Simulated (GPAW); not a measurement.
Runs of GPAW 26.7.0 on WS. It takes space group Pm-3m (No. 221, cubic). Conventional cell: a = 3.008 Å, b = 3.008 Å, c = 3.008 Å, α = 90.00°, β = 90.00°, γ = 90.00°. W (site symmetry m-3m) is surrounded by 8 S at 2.60 Å. S (site symmetry m-3m) has 8 W at 2.60 Å as nearest neighbours. The cell was built by a generator and needn't be a form met in nature.

```tsv
task	level	potentials or basis	cell	optimizer	fmax	max steps	convergence	gap on the mesh (eV)	pressure (GPa)	relaxed volume (Å³/atom)
relaxation of cell and atoms	PBEsol+D3(BJ)	PAW data sets generated in the run's folder for this functional, pw	relaxed	BFGS	0.02 eV/Å	60	density=1e-05 forces=0.0001	none	0.0	12.83
relaxation of cell and atoms	PBEsol+D4	PAW data sets generated in the run's folder for this functional, pw	relaxed	BFGS	0.02 eV/Å	60	density=1e-05 forces=0.0001	none	0.0	(b)
single point	PBE	GPAW PAW data sets (gpaw-data 1.2.1), pw	as given	-	-	-	-	none	0.1	-
relaxation of cell and atoms	PBEsol+D3(BJ)+ATM	PAW data sets generated in the run's folder for this functional, pw	relaxed	BFGS	0.02 eV/Å	60	density=1e-05 forces=0.0001	none	0.0	12.90
relaxation of cell and atoms	PBEsol+D3	PAW data sets generated in the run's folder for this functional, pw	relaxed	BFGS	0.02 eV/Å	60	density=1e-05 forces=0.0001	none	0.0	12.95
relaxation of cell and atoms	PBEsol	PAW data sets generated in the run's folder for this functional, pw	relaxed	BFGS	0.02 eV/Å	60	density=1e-05 forces=0.0001	none	0.2	(a)
```

Alike in all rows: no spin polarisation; k mesh 9 × 9 × 9; cutoff (eV) 600; smearing fermi-dirac 0.05 eV.

Estimate the missing entries.

(a) 13.18; (b) 12.99.

Caveats: the real-space grid changes only in steps as the cell moves (some runs); pairwise dispersion overbinds metals, which lowers pressure and volume (some runs).

A k mesh can miss the band edges, and the runs leave out spin-orbit coupling on W.

A gap of «none» marks a metal or a gap under the smearing width.

Not every run made on this cell is shown here.

Time and hardware: 6 timed runs behind this (inputs of 2 atoms) took 14 to 61 s of wall time each (median 57 s), on one thread of Arm Neoverse V1. Of these: PBE single point, 14 s; PBEsol cell relaxation, 47 s; PBEsol+D3 cell relaxation, 57 s; PBEsol+D3(BJ) cell relaxation, 57 s; PBEsol+D4 cell relaxation, 61 s. This isn't a like-for-like benchmark. The hosts were shared, so the times are rough.
